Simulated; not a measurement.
**Cu (Fm-3m): convergence test of the k-point mesh from a Python script**

How fine a k-point mesh does Cu (Fm-3m) need? Aim: a convergence test of the k-point mesh, for Cu (Fm-3m), run from a script.

All numbers are computed with an electronic-structure code, driven from Python. Level of theory: DFT RPBE, plane waves, PAW.

## (1) The structure

Symmetry: Fm-3m, No. 225, cubic system. Conventional cell: a = 3.615 Å, b = 3.615 Å, c = 3.615 Å, α = 90.00°, β = 90.00°, γ = 90.00°. Cu (site symmetry m-3m) is surrounded by 12 Cu at 2.56 Å.

The script holds or builds the structure itself.

## (2) The script

Input file cu_kconv.py:

```python
"""k-point test for Cu."""

import dft as az
from tabulate import tabulate

crystal = (
    az.Lattice.of([0.0, 1.8075, 1.8075], [1.8075, 0.0, 1.8075], [1.8075, 1.8075, 0.0])
    .atom("Cu", [0.0, 0.0, 0.0])
)

base = (
    crystal.calculation()
    .basis(630, density_ratio=8)
    .accuracy("medium")
    .functional("rpbe")
    .occupations(az.OccupationsMethod.GAUSSIAN)
    .stress()
)

rows = []
for value in [0.9, 0.7, 0.55, 0.45, 0.35]:
    data = base.kpoints(spacing=value).run(threads=1, backend="cpu").report
    rows.append((value, data["free_energy_ev"] / len(data["lattice"]["sites"]), data["n_iterations"], sum(data["stress_gpa"][i][i] for i in range(3)) / 3, data["n_kpoints"]))

print(tabulate(rows, headers=["spacing (1/A)", "F/atom (eV)", "iterations", "P (GPa)", "k-points"], floatfmt=".4f", tablefmt="plain"))

# the last row is the reference
for row in rows[:-1]:
    shift = 1000 * (row[1] - rows[-1][1])
    print(f"{row[0]}: {shift:+.2f} meV/atom" + ("  (within 2 meV)" if abs(shift) < 2 else ""))
```

## (3) The run

Run with:

```bash
> python cu_kconv.py
```

The log of the run:

```text
  spacing (1/A)    F/atom (eV)    iterations    P (GPa)    k-points
         0.9000     -6630.1974             6     8.3160           8
         0.7000     -6630.4593             6     5.8994          10
         0.5500     -6630.2989             6     7.7650          16
         0.4500     -6630.4000             6     6.4197          20
         0.3500     -6630.3732             6     6.6459          35
0.9: +175.86 meV/atom
0.7: -86.12 meV/atom
0.55: +74.34 meV/atom
0.45: -26.80 meV/atom
```

Wall time 3.1 s (1 thread, shared host).

## (4) The engine's runs

One row for each of the 5 runs:

```
run  k spacing  energy from run 5 (meV/atom)  pressure (GPa)  SCF cycles  CPU time (s)
  1        0.9                        175.86            8.32           6          0.33
  2        0.7                        -86.12            5.90           6          0.27
  3       0.55                         74.34            7.77           6          0.33
  4       0.45                        -26.80            6.42           6          0.38
  5       0.35                          0.00            6.65           6           0.5
```

Energies are free energies F = E - TS of the smeared occupations. 

## (5) What came out

```
                              quantity            value
                         runs compared                5
       last run but one, from the last  -26.80 meV/atom
within 5 meV/atom of the last run from   no earlier run
```

**Reading.** The last two runs still differ by 26.8 meV/atom, so the sweep hasn't reached convergence. The error takes both signs: k-point sampling isn't variational, and a metal's Fermi surface makes it slow. At these settings the cell as given stands under about 6 GPa, so it isn't at this functional's equilibrium volume. Shifts are counted from the finest mesh, which is itself no proven limit.
